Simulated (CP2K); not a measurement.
# BLYP-D3(BJ)/DZVP-MOLOPT-SR-GTH (core potential) run of CH3BClFO (SMILES OC(F)BCl)

What is the vertical singlet–triplet gap of CH3BClFO at BLYP-D3(BJ)/DZVP-MOLOPT-SR-GTH (core potential)? 

The calculation is run with CP2K 2026.2.

2 further runs of the same task are left out: 2 set aside as unsound or not needed.

## Step 1: The structure to begin with

CH3BClFO has 8 atoms, charge 0, and is taken as a singlet. As SMILES, `OC(F)BCl`. The coordinates come from a PBE0-D4/def2-TZVP relaxation. This is one conformer, not always the lowest.

Bond lengths: O1–C2 1.377 Å, C2–F3 1.399 Å, C2–B4 1.589 Å, B4–Cl5 1.732 Å, O1–H6 0.962 Å, C2–H7 1.097 Å, B4–H8 1.189 Å. Angles: O1–C2–F3 110.4°, O1–C2–B4 107.3°, F3–C2–B4 107.0°, C2–B4–Cl5 119.9°, O1–C2–H7 112.0°, F3–C2–H7 105.2°, B4–C2–H7 114.8°, C2–O1–H6 109.9°, C2–B4–H8 120.8°, Cl5–B4–H8 119.3°.

## Step 2: The energy at BLYP-D3(BJ)/DZVP-MOLOPT-SR-GTH (core potential)

Contents of mol.inp:

```
&GLOBAL
  PROJECT_NAME mol
  RUN_TYPE ENERGY
  PRINT_LEVEL MEDIUM
&END GLOBAL

&FORCE_EVAL
  METHOD QS
  &DFT
    BASIS_SET_FILE_NAME BASIS_MOLOPT
    POTENTIAL_FILE_NAME GTH_POTENTIALS
    &QS
      METHOD GPW
      EPS_DEFAULT 1.0E-10
    &END QS
    &MGRID
      CUTOFF 400
      REL_CUTOFF 50
      NGRIDS 4
    &END MGRID
    &POISSON
      PERIODIC NONE
      POISSON_SOLVER MULTIPOLE
    &END POISSON
    &SCF
      SCF_GUESS ATOMIC
      EPS_SCF 1.0E-06
      MAX_SCF 50
      &OT
        MINIMIZER DIIS
        PRECONDITIONER FULL_ALL
      &END OT
      &OUTER_SCF
        EPS_SCF 1.0E-06
        MAX_SCF 5
      &END OUTER_SCF
    &END SCF
    &XC
      &XC_FUNCTIONAL BLYP
      &END XC_FUNCTIONAL
      &VDW_POTENTIAL
        POTENTIAL_TYPE PAIR_POTENTIAL
        &PAIR_POTENTIAL
          TYPE DFTD3(BJ)
          PARAMETER_FILE_NAME dftd3.dat
          REFERENCE_FUNCTIONAL BLYP
          R_CUTOFF 15
        &END PAIR_POTENTIAL
      &END VDW_POTENTIAL
    &END XC
    &PRINT
      &MOMENTS
        PERIODIC F
        REFERENCE COM
        MAX_MOMENT 1
      &END MOMENTS
      &MO_CUBES
        NLUMO 5
        NHOMO -1
        WRITE_CUBE F
      &END MO_CUBES
      &HIRSHFELD OFF
      &END HIRSHFELD
    &END PRINT
  &END DFT
  &SUBSYS
    &CELL
      ABC 9.8 9.2 11.1
      PERIODIC NONE
    &END CELL
    &COORD
      SCALED T
      O    0.50260714   0.55966848   0.63911712
      C    0.55407653   0.52835326   0.52664865
      F    0.64144388   0.40833152   0.53222523
      B    0.42896429   0.48319022   0.44358559
      Cl   0.39442347   0.58077717   0.31363063
      H    0.57056633   0.60917935   0.68636937
      H    0.61676020   0.61734239   0.49116216
      H    0.35855612   0.38265761   0.46924324
    &END COORD
    &KIND O
      BASIS_SET DZVP-MOLOPT-SR-GTH-q6
      POTENTIAL GTH-BLYP-q6
    &END KIND
    &KIND C
      BASIS_SET DZVP-MOLOPT-SR-GTH-q4
      POTENTIAL GTH-BLYP-q4
    &END KIND
    &KIND F
      BASIS_SET DZVP-MOLOPT-SR-GTH-q7
      POTENTIAL GTH-BLYP-q7
    &END KIND
    &KIND B
      BASIS_SET DZVP-MOLOPT-SR-GTH-q3
      POTENTIAL GTH-BLYP-q3
    &END KIND
    &KIND Cl
      BASIS_SET DZVP-MOLOPT-SR-GTH-q7
      POTENTIAL GTH-BLYP-q7
    &END KIND
    &KIND H
      BASIS_SET DZVP-MOLOPT-SR-GTH-q1
      POTENTIAL GTH-BLYP-q1
    &END KIND
  &END SUBSYS
&END FORCE_EVAL
```

Command:

```sh
$ OMP_NUM_THREADS=1 cp2k.psmp mol.inp > mol.out
```

Log:

```text
CP2K| version string:                                       CP2K version 2026.2
 CP2K| Input file name                                                   mol.inp

 GLOBAL| Basis set file name                                        BASIS_MOLOPT
 GLOBAL| Potential file name                                      GTH_POTENTIALS
 GLOBAL| Coordinate file name                                      __STD_INPUT__
 GLOBAL| Method name                                                        CP2K
 GLOBAL| Project name                                                        mol
 GLOBAL| Run type                                                         ENERGY
 GLOBAL| FFT library                                                       FFTW3
 GLOBAL| Diagonalization library                                       ScaLAPACK
 GLOBAL| Global print level                                               MEDIUM
 GLOBAL| Total number of message passing processes                             1
 GLOBAL| Number of threads for this process                                    1
 GLOBAL| CPU model name                                                  UNKNOWN

 CELL| Volume [angstrom^3]:                                          1000.776000
 CELL| Vector a [angstrom]:       9.800     0.000     0.000   |a| =     9.800000
 CELL| Vector b [angstrom]:       0.000     9.200     0.000   |b| =     9.200000
 CELL| Vector c [angstrom]:       0.000     0.000    11.100   |c| =    11.100000
 CELL| Angle (b,c), alpha [degree]:                                    90.000000
 CELL| Angle (a,c), beta  [degree]:                                    90.000000
 CELL| Angle (a,b), gamma [degree]:                                    90.000000
 CELL| Numerically orthorhombic:                                             YES
 CELL| Periodicity                                                          NONE

 GENERATE|  Preliminary Number of Bonds generated:                             0
 GENERATE|  Achieved consistency in connectivity generation.

 PW_GRID| Information for grid number                                          1
 PW_GRID| Cutoff [a.u.]                                                     25.8
 PW_GRID| spherical cutoff:                                                   NO
 PW_GRID|   Bounds   1              0      49                Points:          50
 PW_GRID|   Bounds   2              0      49                Points:          50
 PW_GRID|   Bounds   3              0      49                Points:          50
 PW_GRID| Volume element (a.u.^3)  0.5403E-01     Volume (a.u.^3)      6753.5713
 PW_GRID| Grid span                                                    HALFSPACE

 DFT| Spin restricted Kohn-Sham (RKS) calculation                            RKS
 DFT| Multiplicity                                                             1
 DFT| Number of spin states                                                    1
 DFT| Charge                                                                   0
 DFT| Self-interaction correction (SIC)                                       NO
 DFT| Cutoffs: density                                              1.000000E-10
 DFT|          gradient                                             1.000000E-10
 DFT|          tau                                                  1.000000E-10
 DFT|          cutoff_smoothing_range                               0.000000E+00
 DFT| XC density smoothing                                                  NONE
 DFT| XC derivatives                                                          PW

 FUNCTIONAL| BECKE88:
 FUNCTIONAL| LYP:

 vdW POTENTIAL|                                                   Pair Potential
 vdW POTENTIAL|          DFT-D3 (Version 3.1)
 vdW POTENTIAL|          Potential Form: S. Grimme et al, JCP 132: 154104 (2010)
 vdW POTENTIAL|          BJ Damping: S. Grimme et al, JCC 32: 1456 (2011)
 vdW POTENTIAL|          Cutoff Radius [Bohr]:                             28.35
 vdW POTENTIAL|          s6 Scaling Factor:                               1.0000
 vdW POTENTIAL|          a1 Damping Factor:                               0.4298
 vdW POTENTIAL|          s8 Scaling Factor:                               2.6996
 vdW POTENTIAL|          a2 Damping Factor:                               4.2359
 vdW POTENTIAL|          Cutoff for CN calculation:                   0.1000E-05

 QS| Method:                                                                 GPW
 QS| Density plane wave grid type                        NON-SPHERICAL FULLSPACE
 QS| Number of grid levels:                                                    4
 QS| Density cutoff [a.u.]:                                                200.0
 QS| Multi grid cutoff [a.u.]: 1) grid level                               200.0
 QS|                           2) grid level                                66.7
 QS|                           3) grid level                                22.2
 QS|                           4) grid level                                 7.4
 QS| Grid level progression factor:                                          3.0
 QS| Relative density cutoff [a.u.]:                                        25.0
 QS| Interaction thresholds: eps_pgf_orb:                                1.0E-05
 QS|                         eps_filter_matrix:                          0.0E+00
 QS|                         eps_core_charge:                            1.0E-12
 QS|                         eps_rho_gspace:                             1.0E-10
 QS|                         eps_rho_rspace:                             1.0E-10
 QS|                         eps_gvg_rspace:                             1.0E-05
[... 210 lines left out ...]
  Step     Update method      Time    Convergence         Total energy    Change
[... 3 lines left out ...]
  Decoupling Energy:                                               0.0108249738
[... 3 lines left out ...]
  Decoupling Energy:                                               0.0098738785
[... 3 lines left out ...]
  Decoupling Energy:                                               0.0028867339
[... 3 lines left out ...]
  Decoupling Energy:                                               0.0008314135
[... 3 lines left out ...]
  Decoupling Energy:                                               0.0002747779
[... 3 lines left out ...]
  Decoupling Energy:                                               0.0002301251
[... 3 lines left out ...]
  Decoupling Energy:                                               0.0002356164
[... 3 lines left out ...]
  Decoupling Energy:                                               0.0002301955
[... 3 lines left out ...]
  Decoupling Energy:                                               0.0002273978
[... 3 lines left out ...]
  Decoupling Energy:                                               0.0002210166
[... 3 lines left out ...]
  Decoupling Energy:                                               0.0002166258
[... 3 lines left out ...]
  Decoupling Energy:                                               0.0002137090
[... 3 lines left out ...]
  Decoupling Energy:                                               0.0002118630
[... 3 lines left out ...]
  Decoupling Energy:                                               0.0002103007
[... 3 lines left out ...]
  Decoupling Energy:                                               0.0002103931
[... 3 lines left out ...]
  Decoupling Energy:                                               0.0002105387
[... 3 lines left out ...]
  Decoupling Energy:                                               0.0002105873
[... 3 lines left out ...]
  Decoupling Energy:                                               0.0002106584
[... 3 lines left out ...]
  Decoupling Energy:                                               0.0002107335
[... 3 lines left out ...]
  Decoupling Energy:                                               0.0002109385
[... 3 lines left out ...]
  Decoupling Energy:                                               0.0002110311
[... 3 lines left out ...]
  Decoupling Energy:                                               0.0002111443
[... 3 lines left out ...]
  Decoupling Energy:                                               0.0002111681
[... 3 lines left out ...]
  Decoupling Energy:                                               0.0002111958
[... 3 lines left out ...]
  Decoupling Energy:                                               0.0002111880
[... 12 lines left out ...]
  Hartree energy:                                              67.42441800451068
[... 1 line left out ...]
  Dispersion energy:                                           -0.01108484571637
[... 1 line left out ...]
  Total energy:                                               -65.46156461977384

  outer SCF iter =    1 RMS gradient =   0.71E-05 energy =        -65.4615646198

  ----------------------------------- OT ---------------------------------------
  Minimizer      : DIIS                : direct inversion
                                         in the iterative subspace
                                         using   7 DIIS vectors
                                         safer DIIS on
  Preconditioner : FULL_ALL            : diagonalization, state selective
  Precond_solver : DEFAULT
  stepsize       :    0.15000000                  energy_gap     :    0.08000000
  eps_taylor     :   0.10000E-15                  max_taylor     :             4
  ----------------------------------- OT ---------------------------------------

  Step     Update method      Time    Convergence         Total energy    Change
  ------------------------------------------------------------------------------
  Decoupling Energy:                                               0.0002111957
     1 OT DIIS     0.15E+00    1.6     0.00001355       -65.4615646195  3.12E-10
  Decoupling Energy:                                               0.0002111332
     2 OT DIIS     0.15E+00    0.8     0.00000765       -65.4615646368 -1.74E-08
  Decoupling Energy:                                               0.0002111722
     3 OT DIIS     0.15E+00    0.8     0.00000404       -65.4615646403 -3.44E-09
  Decoupling Energy:                                               0.0002111544
     4 OT DIIS     0.15E+00    0.8     0.00000059       -65.4615646416 -1.30E-09

  *** SCF run converged in     4 steps ***

  Electronic density on regular grids:        -29.9999998631        0.0000001369
  Core density on regular grids:               29.9999999980       -0.0000000020
  Total charge density on r-space grids:        0.0000001349
  Total charge density g-space grids:           0.0000001349

  Overlap energy of the core charge distribution:               0.00000281367529
  Self energy of the core charge distribution:               -163.64277908671477
  Core Hamiltonian energy:                                     45.64684476188742
  Hartree energy:                                              67.42446283271784
  Exchange-correlation energy:                                -14.87901111741856
  Dispersion energy:                                           -0.01108484571637

  Total energy:                                               -65.46156464156915

  outer SCF iter =    2 RMS gradient =   0.59E-06 energy =        -65.4615646416
  outer SCF loop converged in   2 iterations or   54 steps

 !-----------------------------------------------------------------------------!
                     Mulliken Population Analysis

 #  Atom  Element  Kind  Atomic population                           Net charge
       1     O        1          6.189124                             -0.189124
       2     C        2          3.920557                              0.079443
       3     F        3          7.213459                             -0.213459
[... 4 lines of this table left out ...]
       8     H        6          0.932927                              0.067073
 # Total charge                             30.000000                 -0.000000

 !-----------------------------------------------------------------------------!

 ELECTRIC/MAGNETIC MOMENTS
  Reference Point [Bohr]              9.05074386      9.11624653      9.63600944
  Charges
    Electronic=    -30.00000000    Core=    30.00000000    Total=    -0.00000000
  Dipoles are based on the traditional operator.
  Dipole moment [Debye]
    X=  0.4572245E+00 Y=  0.1655946E+01 Z=  0.2615881E+00  Total=      1.7377107

  Eigenvalues of the occupied subspace spin            1
 ---------------------------------------------
      -1.09929638     -0.96831137     -0.77991929     -0.62330537
      -0.50906072     -0.47119436     -0.45705457     -0.40664271
      -0.35727975     -0.35594788     -0.32370101     -0.31649041
      -0.29514658     -0.27915315     -0.25684313
 Fermi Energy [eV] :   -6.989057

  Using OT eigensolver for additional unoccupied orbitals spin            1
  Lowest Eigenvalues of the unoccupied subspace spin            1
 -----------------------------------------------------
 OT| Eigensolver reached convergence in 229 iterations
      -0.09069476      0.04549846      0.08988247      0.11265153
       0.14299419

 HOMO - LUMO gap [eV] :    4.521127

 ENERGY| Total FORCE_EVAL ( QS ) energy [hartree]            -65.461564641569154

 MEMORY| Estimated peak process memory [MiB]                                 843

 -------------------------------------------------------------------------------
 ----                             MULTIGRID INFO                            ----
 -------------------------------------------------------------------------------
 count for grid        1:          37705          cutoff [a.u.]          200.00
 count for grid        2:          19081          cutoff [a.u.]           66.67
 count for grid        3:          10056          cutoff [a.u.]           22.22
 count for grid        4:           1988          cutoff [a.u.]            7.41
 total gridlevel count  :          68830

 -------------------------------------------------------------------------------
 -                                                                             -
 -                                T I M I N G                                  -
 -                                                                             -
 -------------------------------------------------------------------------------
 SUBROUTINE                       CALLS  ASD         SELF TIME        TOTAL TIME
                                MAXIMUM       AVERAGE  MAXIMUM  AVERAGE  MAXIMUM
 CP2K                                 1  1.0    0.114    0.114   43.771   43.771
 qs_energies                          1  2.0    0.000    0.000   43.267   43.267
 scf_env_do_scf                       1  3.0    0.000    0.000   42.277   42.277
 scf_env_do_scf_inner_loop           54  4.0    0.003    0.003   40.895   40.895
 qs_ks_update_qs_env                 56  5.0    0.000    0.000   34.904   34.904
 rebuild_ks_matrix                   54  6.0    0.000    0.000   34.901   34.901
 qs_ks_build_kohn_sham_matrix        54  7.0    0.005    0.005   34.901   34.901
 fft_wrap_pw1pw2                    924 10.3    0.013    0.013   28.046   28.046
 fft_wrap_pw1pw2_200                597 11.8    0.160    0.160   27.171   27.171
 qs_vxc_create                       54  8.0    0.001    0.001   25.196   25.196
 xc_vxc_pw_create                    54  9.0    0.473    0.473   25.196   25.196
 fft3d_s                            925 12.3   17.718   17.718   17.726   17.726
 xc_pw_derive                       324 11.0    0.003    0.003   16.554   16.554
 xc_rho_set_and_dset_create          54 10.0    1.479    1.479   12.411   12.411
 xc_pw_divergence                    54 10.0    0.002    0.002   12.151   12.151
 -------------------------------------------------------------------------------

 -------------------------------------------------------------------------------
```

Run time: 44 s. Hardware: 1 thread of Arm Neoverse V2, shared host; peak memory 0.82 GiB.

[end of part 1 of 2]
